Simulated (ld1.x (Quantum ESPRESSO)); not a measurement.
# Rubidium: generating and testing a PAW potential

Aim: build the potential from the settings below, then test how well it stands in for the atom: other configurations, scattering, ghost states and the plane-wave cutoff that it needs.

Method: ld1.x (Quantum ESPRESSO) 7.5, PBE, scalar-relativistic.

## Step 1: The atom and the settings

Typed settings, in words:

* element: rubidium (Rb, Z = 37)
* type: PAW
* frozen core: [Ar] 3d10
* valence charge: 9
* reference configuration: 4s2 4p6 4d0 5s0 5p0 (charge +1)
* partial waves: 4s (bound): rcut 1.90, rcutus 2.25 bohr; 5s (bound, empty): rcut 1.90, rcutus 2.25 bohr; 4p (bound): rcut 3.05, rcutus 3.60 bohr; 5p (bound, empty): rcut 3.05, rcutus 3.60 bohr; 4d (bound, empty): rcut 2.50, rcutus 3.10 bohr; 4d channel at 0.3 Ry: rcut 2.50, rcutus 3.10 bohr
* local potential: all-electron potential smoothed inside 1.85 bohr (lloc = -1)
* core correction: not asked for
* augmentation charge: BESSEL, radius 1.50 bohr

An earlier all-electron run gives the scale for the radii.

All-electron outer shells of the reference configuration (PBE, scalar-relativistic, ld1.x):

```
shell  level (eV)  outermost node (bohr)  outermost maximum (bohr)
   3p     -230.66                   0.19                      0.44
   3d     -109.74                      –                      0.39
   4s      -37.63                   0.62                      1.25
   4p      -21.65                   0.64                      1.42
   5s       -6.05                   1.77                      3.77
   4d       -3.74                   0.70                      2.62
   5p       -3.60                   2.13                      4.78
```

## Step 2: The generation run

Rb.in

```
 &input
   title='Rb', zed=37., rel=1, dft='PBE', iswitch=3,
   config='[Kr] 4d0 5s0 5p0',
   nld=3, rlderiv=3.90, eminld=-5.0, emaxld=5.0, deld=0.02
 /
 &inputp
   pseudotype=3, lpaw=.true., tm=.true., lloc=-1, rcloc=1.85,
   nlcc=.false.,
   which_augfun='BESSEL', rmatch_augfun=1.50,
   file_pseudopw='Rb.UPF', file_wfcaegen='ae.wfc', file_wfcncgen='nc.wfc', file_beta='beta', file_chi='chi', file_wfcusgen='us.wfc'
 /
6
4S  1  0   2.00   0.00  1.90  2.25  0.0
5S  2  0   0.00   0.00  1.90  2.25  0.0
4P  2  1   6.00   0.00  3.05  3.60  0.0
5P  3  1   0.00   0.00  3.05  3.60  0.0
4D  3  2   0.00   0.00  2.50  3.10  0.0
4D  3  2   0.00   0.30  2.50  3.10  0.0
 &test
   configts(1)='4s2 4p6 4d0 5s0 5p0'
 /
```

Started as:

```console
$ ld1.x < Rb.in > Rb.out
```

What the program wrote to Rb.out (without the banner and most projector matrices):

```text
     Program LD1 v.7.5
     --------------------------- All-electron run ----------------------------

     Rb
     scalar relativistic calculation

     atomic number is 37.00
     dft =PBE   lsd =0 sic =0 latt =0  beta=0.20 tr2=1.0E-14
     Exchange-correlation= PBE
                           (   1   4   3   4   0   0   0)
     mesh =1219 r(mesh) = 100.89517 a.u. xmin = -7.00 dx = 0.01250
     1 Ry =  13.60569312 eV, c = 137.03599908

     n l     nl                  e(Ry)          e(Ha)          e(eV)
     1 0     1S 1( 2.00)     -1105.3909      -552.6954    -15039.6092
     2 0     2S 1( 2.00)      -148.0280       -74.0140     -2014.0231
     2 1     2P 1( 6.00)      -131.2708       -65.6354     -1786.0298
     3 0     3S 1( 2.00)       -22.3276       -11.1638      -303.7826
     3 1     3P 1( 6.00)       -16.9530        -8.4765      -230.6567
     4 0     4S 1( 2.00)        -2.7658        -1.3829       -37.6307
     4 1     4P 1( 6.00)        -1.5913        -0.7956       -21.6504
     3 2     3D 1(10.00)        -8.0660        -4.0330      -109.7435
     4 2     4D 1( 0.00)        -0.2750        -0.1375        -3.7416
     5 0     5S 1( 0.00)        -0.4445        -0.2222        -6.0474
     5 1     5P 1( 0.00)        -0.2643        -0.1322        -3.5966

     final scf error:  4.7E-15 reached in  39 iterations

     Etot =   -5962.091956 Ry,   -2981.045978 Ha,  -81118.393519 eV

     Ekin =    6106.177693 Ry,    3053.088847 Ha,   83078.779849 eV
     Encl =  -14353.429123 Ry,   -7176.714561 Ha, -195288.351904 eV
     Eh   =    2486.279532 Ry,    1243.139766 Ha,   33827.556326 eV
     Exc  =    -201.120058 Ry,    -100.560029 Ha,   -2736.377790 eV

     normalization and overlap integrals

     s(1S/1S) =  1.000000  <r> =   0.0403  <r2> =    0.0022  r(max) =   0.0264
     s(2S/2S) =  1.000000  <r> =   0.1778  <r2> =    0.0373  r(max) =   0.1498
     s(2P/2P) =  1.000000  <r> =   0.1551  <r2> =    0.0294  r(max) =   0.1196
     s(3S/3S) =  1.000000  <r> =   0.5105  <r2> =    0.2994  r(max) =   0.4500
     s(3P/3P) =  1.000000  <r> =   0.5187  <r2> =    0.3145  r(max) =   0.4444
     s(4S/4S) =  1.000000  <r> =   1.4534  <r2> =    2.4084  r(max) =   1.2543
     s(4P/4P) =  1.000000  <r> =   1.7144  <r2> =    3.4047  r(max) =   1.4213
     s(3D/3D) =  1.000000  <r> =   0.5253  <r2> =    0.3382  r(max) =   0.3922
     s(4D/4D) =  1.000000  <r> =   3.6665  <r2> =   16.6145  r(max) =   2.6224
     s(5S/5S) =  1.000000  <r> =   4.2902  <r2> =   20.8132  r(max) =   3.7681
     s(5P/5P) =  1.000000  <r> =   5.5869  <r2> =   35.6427  r(max) =   4.7783

     ------------------------ End of All-electron run ------------------------

     --------------------- Generating PAW atomic setup --------------------

      Generating local potential from pseudized AE potential:
      Matching radius rcloc =   1.8500

      Local pseudo, rcloc= 1.848 Estimated cut-off energy=     7.08 Ry

      Computing core charge for PAW:

       r > 0.93 : true rho core
       r < 0.93 : rho core = a sin(br)/r    a=  13.85  b=   2.91

      Integrated core pseudo-charge :   5.70
      Wfc-us  4S rcutus= 2.257  Estimated cut-off energy=    10.55 Ry
      Wfc-us  5S rcutus= 2.257  Estimated cut-off energy=    21.24 Ry
      Wfc-us  4P rcutus= 3.629  Estimated cut-off energy=     6.70 Ry
      Wfc-us  5P rcutus= 3.629  Estimated cut-off energy=    12.76 Ry
      Wfc-us  4D rcutus= 3.124  Estimated cut-off energy=    11.47 Ry
      Wfc-us  4D rcutus= 3.124  Estimated cut-off energy=    14.55 Ry

     Required augmentation: BESSEL   radius:    1.500000
     Suggested rho cutoff for augmentation:  43.37 Ry

     Estimated PAW energy = -239.549882 Ryd

     The PAW screened D coefficients
     4.45374     2.17841     0.00000     0.00000     0.00000     0.00000
     2.17841     0.96356     0.00000     0.00000     0.00000     0.00000
     0.00000     0.00000    -1.05119     0.70381     0.00000     0.00000
     0.00000     0.00000     0.70381     1.11036     0.00000     0.00000
     0.00000     0.00000     0.00000     0.00000    -0.02314    -0.00595
     0.00000     0.00000     0.00000     0.00000    -0.00595     0.01605

     The PAW descreened D coefficients (US)
     1.79958     0.24284     0.00000     0.00000     0.00000     0.00000
     0.24284    -0.10892     0.00000     0.00000     0.00000     0.00000
     0.00000     0.00000     7.53804    -2.13337     0.00000     0.00000
     0.00000     0.00000    -2.13337    -6.00213     0.00000     0.00000
     0.00000     0.00000     0.00000     0.00000     0.89691     0.95135
     0.00000     0.00000     0.00000     0.00000     0.95135     1.00268

     ------------------- End of pseudopotential generation -------------------

     [... the all-electron block is printed once more ...]


     Computing logarithmic derivative in   3.88783
     Computing logarithmic derivative in   3.88783
     Computing the partial wave expansion
     R is outside the sphere for l=    0 j= 0.00
     R is outside the sphere for l=    0 j= 0.00
     R is outside the sphere for l=    1 j= 0.00
     R is outside the sphere for l=    1 j= 0.00
     R is outside the sphere for l=    2 j= 0.00
     R is outside the sphere for l=    2 j= 0.00

     ---------------------- Testing the pseudopotential ----------------------

     Rb
     scalar relativistic calculation

     atomic number is 37.00   valence charge is  9.00
     dft = SLA  PW   PBX  PBC   lsd =0 sic =0 latt =0  beta=0.20 tr2=1.0E-14
     mesh =1219 r(mesh) = 100.89517 xmin = -7.00 dx = 0.01250

     n l     nl             e AE (Ry)        e PS (Ry)    De AE-PS (Ry)
     1 0     4S   1( 2.00)       -2.76580       -2.76580       -0.00000
     2 1     4P   1( 6.00)       -1.59127       -1.59127       -0.00000
     3 2     4D   1( 0.00)       -0.27500       -0.27500       -0.00000
     2 0     5S   1( 0.00)       -0.44447       -0.44447       -0.00000
     3 1     5P   1( 0.00)       -0.26435       -0.26435       -0.00000

     eps = 2.2E-16  iter =  4

     Etot =   -5962.091956 Ry,   -2981.045978 Ha,  -81118.393519 eV
     Etotps =  -239.549879 Ry,    -119.774940 Ha,   -3259.242145 eV

     Ekin =      74.992604 Ry,      37.496302 Ha,    1020.326358 eV
     Encl =    -148.491695 Ry,     -74.245848 Ha,   -2020.332439 eV
     Ehrt =      35.069271 Ry,      17.534636 Ha,     477.141742 eV
     Ecxc =    -201.120059 Ry,    -100.560030 Ha,   -2736.377806 eV

     ---------------------- End of pseudopotential test ----------------------
```

It took 1.7 s on 1 thread of Neoverse-V1, shared host. This counts the later configuration tests of the new file too.

All-electron and pseudo partial waves u(r) = r·R(r), from the program's wave files:

```csv
r (bohr),4d AE,4d PS,5s AE,5s PS
0.180,-0.1150,0.0010,-0.0445,-0.1696
0.360,-0.1734,0.0076,0.1529,-0.3146
0.540,-0.1008,0.0246,0.0615,-0.4155
0.720,0.0151,0.0548,-0.1097,-0.4615
0.900,0.1302,0.0986,-0.2264,-0.4523
1.080,0.2299,0.1543,-0.2646,-0.3963
1.260,0.3111,0.2178,-0.2389,-0.3074
1.440,0.3742,0.2842,-0.1710,-0.2009
1.620,0.4216,0.3477,-0.0804,-0.0899
1.800,0.4560,0.4037,0.0186,0.0173
1.980,0.4800,0.4484,0.1165,0.1168
2.160,0.4958,0.4804,0.2074,0.2075
2.340,0.5052,0.4999,0.2884,0.2884
2.520,0.5094,0.5089,0.3579,0.3579
2.700,0.5098,0.5104,0.4156,0.4156
2.880,0.5070,0.5073,0.4621,0.4621
3.060,0.5017,0.5017,0.4980,0.4980
3.240,0.4942,0.4942,0.5242,0.5242
3.420,0.4848,0.4848,0.5415,0.5415
3.600,0.4736,0.4736,0.5509,0.5509
3.780,0.4610,0.4610,0.5533,0.5533
3.960,0.4471,0.4471,0.5497,0.5497
4.140,0.4322,0.4322,0.5409,0.5409
4.320,0.4164,0.4164,0.5280,0.5280
4.500,0.4000,0.4000,0.5117,0.5117
4.680,0.3833,0.3833,0.4928,0.4928
```

## Step 3: Testing the new file in other configurations

Rb.test.in

```
 &input
   title='Rb', zed=37., rel=1, dft='PBE', iswitch=2,
   config='[Kr] 4d0 5s0 5p0'
 /
 &test
   file_pseudo='Rb.UPF', nconf=8,
   configts(1)='4s2 4p6 4d0 5s0 5p0',
   configts(2)='4s2 4p6 4d0 5s1 5p0',
   configts(3)='4s2 4p6 4d0 5s0.5 5p0',
   configts(4)='4s2 4p6 4d0 5s0 5p1',
   configts(5)='4s1 4p6 4d0 5s1 5p0',
   configts(6)='4s2 4p6 4d0.5 5s0.5 5p0',
   configts(7)='4s2 4p6 4d1 5s0 5p0',
   configts(8)='4s2 4p5 4d0 5s1 5p0'
 /
```

Started as:

```console
$ ld1.x < Rb.test.in > Rb.test.out
```

Rb.test.out, the pseudopotential blocks:

```text
     ---------------------- Testing the pseudopotential ----------------------

     Rb
     scalar relativistic calculation

     atomic number is 37.00   valence charge is  9.00
     dft =SLA  PW   PBX  PBC   lsd =0 sic =0 latt =0  beta=0.20 tr2=1.0E-14
     mesh =1219 r(mesh) = 100.89517 xmin = -7.00 dx = 0.01250

     n l     nl             e AE (Ry)        e PS (Ry)    De AE-PS (Ry)
     1 0     4S   1( 2.00)       -2.76580       -2.76580       -0.00000
     2 1     4P   1( 6.00)       -1.59127       -1.59127       -0.00000
     3 2     4D   1( 0.00)       -0.27500       -0.27500       -0.00000
     2 0     5S   1( 0.00)       -0.44447       -0.44447       -0.00000
     3 1     5P   1( 0.00)       -0.26435       -0.26435       -0.00000

     eps = 2.2E-16  iter =  4

     Etot =   -5962.091956 Ry,   -2981.045978 Ha,  -81118.393519 eV
     Etotps =  -239.549879 Ry,    -119.774940 Ha,   -3259.242145 eV

     Ekin =      74.992604 Ry,      37.496302 Ha,    1020.326358 eV
     Encl =    -148.491695 Ry,     -74.245848 Ha,   -2020.332439 eV
     Ehrt =      35.069271 Ry,      17.534636 Ha,     477.141742 eV
     Ecxc =    -201.120059 Ry,    -100.560030 Ha,   -2736.377806 eV

     ---------------------- End of pseudopotential test ----------------------

     ---------------------- Testing the pseudopotential ----------------------

     Rb
     [...]
     n l     nl             e AE (Ry)        e PS (Ry)    De AE-PS (Ry)
     1 0     4S   1( 2.00)       -2.34410       -2.35201        0.00791  !
     2 1     4P   1( 6.00)       -1.17332       -1.17770        0.00438
     3 2     4D   1( 0.00)        0.00026        0.00033       -0.00008
     2 0     5S   1( 1.00)       -0.16400       -0.16442        0.00042
     3 1     5P   1( 0.00)       -0.05503       -0.05838        0.00335

     eps = 9.3E-15  iter = 18

     Etot =   -5962.397269 Ry,   -2981.198635 Ha,  -81122.547526 eV
     Etotps =  -239.855540 Ry,    -119.927770 Ha,   -3263.400875 eV
     dEtot_ae =      -0.305314 Ry
     dEtot_ps =      -0.305661 Ry,   Delta E=       0.000347 Ry

     [...]
     ---------------------- End of pseudopotential test ----------------------

     ---------------------- Testing the pseudopotential ----------------------

     Rb
     [...]
     n l     nl             e AE (Ry)        e PS (Ry)    De AE-PS (Ry)
     1 0     4S   1( 2.00)       -2.53975       -2.54481        0.00507  !
     2 1     4P   1( 6.00)       -1.36772       -1.37059        0.00287
     3 2     4D   1( 0.00)       -0.12104       -0.12153        0.00050
     2 0     5S   1( 0.50)       -0.30291       -0.30333        0.00041
     3 1     5P   1( 0.00)       -0.16522       -0.16742        0.00219

     eps = 5.0E-15  iter = 17

     Etot =   -5962.281266 Ry,   -2981.140633 Ha,  -81120.969215 eV
     Etotps =  -239.739308 Ry,    -119.869654 Ha,   -3261.819448 eV
     dEtot_ae =      -0.189310 Ry
     dEtot_ps =      -0.189428 Ry,   Delta E=       0.000118 Ry

     [...]
     ---------------------- End of pseudopotential test ----------------------
```

5 tests gave no usable energy difference (4s2 4p6 4d0 5s0 5p1; 4s1 4p6 4d0 5s1 5p0; 4s2 4p6 4d0.5 5s0.5 5p0; 4s2 4p6 4d1 5s0 5p0; others); the test run stopped with "negative rho".

The tests as a table, with energies relative to 4s2 4p6 4d0 5s0 5p0.

| valence configuration | charge | ΔE all-electron (eV) | error AE − PS (meV) |
| --- | --- | --- | --- |
| 4s2 4p6 4d0 5s1 5p0 | 0 | -4.154 | +4.7 |
| 4s2 4p6 4d0 5s0.5 5p0 | +0.5 | -2.576 | +1.6 |

## Step 4: Logarithmic derivatives

Taken from the files of the generation run. The phase is arctan(r·u′/u) with u = r·R, unwrapped, with energies in Ry. A pole is an energy at which the radial function vanishes at the test radius. The pseudo phase is shifted by a multiple of π to meet the all-electron one at the reference energy. Levels narrower than the energy grid can be missing from the poles. Left out: p, where the overlap operator is not positive , so their phases aren't trusted. The last column is the largest difference on the grid between −1 and +1 Ry.

| channel | radius (bohr) | reference (Ry) | poles AE | poles PS | window around the reference with phases within 0.05 rad (Ry) | largest difference near zero (rad) |
| --- | --- | --- | --- | --- | --- | --- |
| s | 3.89 | -0.44 | -2.76, 0.63, 4.71 | -2.76, 0.63, 4.80 | below 2.3 | 0.000 |
| d | 3.89 | -0.28 | 0.10, 2.70 | 0.10, 2.67 | below 4.1 | 0.002 |

Phases (rad) along the scan:

```csv
E (Ry),d AE,d PS,s AE,s PS
-5.00,1.452,1.452,1.445,1.445
-4.48,1.445,1.444,1.437,1.437
-3.96,1.436,1.436,1.425,1.425
-3.44,1.425,1.425,1.411,1.411
-2.92,1.411,1.411,1.379,1.379
-2.40,1.392,1.392,-1.764,-1.764
-1.88,1.363,1.363,-1.809,-1.809
-1.36,1.313,1.313,-1.892,-1.891
-0.84,1.190,1.190,-2.147,-2.147
-0.32,-0.184,-0.184,-3.855,-3.855
0.20,-1.639,-1.639,-4.579,-4.579
0.72,-1.942,-1.942,-4.732,-4.732
1.24,-3.563,-3.570,-4.831,-4.831
1.76,-4.491,-4.494,-4.974,-4.971
2.28,-4.648,-4.651,-5.577,-5.535
2.80,-4.726,-4.729,-7.398,-7.370
3.32,-4.792,-4.800,-7.687,-7.678
3.84,-4.888,-4.911,-7.778,-7.772
4.36,-5.206,-5.388,-7.828,-7.823
4.88,-7.256,-7.427,-7.866,-7.859
```

## Step 5: Plane-wave convergence, by spherical Bessel functions

A separate test, outside the generator: the pseudo-atom's Hamiltonian at the reference potential is diagonalised in spherical Bessel functions j_l(qr) that vanish at 20 bohr, with q² up to the cutoff.

No cutoffs are read. The overlap operator is not positive in p (lowest eigenvalue -1.397), so the test is not defined there. The ghost test is not conclusive.

## Step 6: What came out

```
                                                quantity                                                 value
                                                 cutoffs                                        not determined
                                            bound ghosts                                        not determined
                            largest test error (AE − PS)  +4.7 meV, for 4s2 4p6 4d0 5s1 5p0 (5 tests unsolved)
largest phase difference near zero energy, channels read                                             0.002 rad
         lowest eigenvalue of the overlap (Bessel basis)                                            -1.397 (p)
```

**Reading.** The overlap operator is not positive definite in p, so a plane-wave run would break down once the basis is large enough. By total energies transferability is very good where solved: the largest error is 4.7 meV on 4.2 eV, for 4s2 4p6 4d0 5s1 5p0. The test run broke off, so later configurations gave nothing; the verdict rests on few tests. No cutoffs are read. Ghosts could not be judged. Near zero energy the phases of the channels with partial waves that could be evaluated agree within 0.002 rad. These are tests on the free atom; a crystal test is still owed.
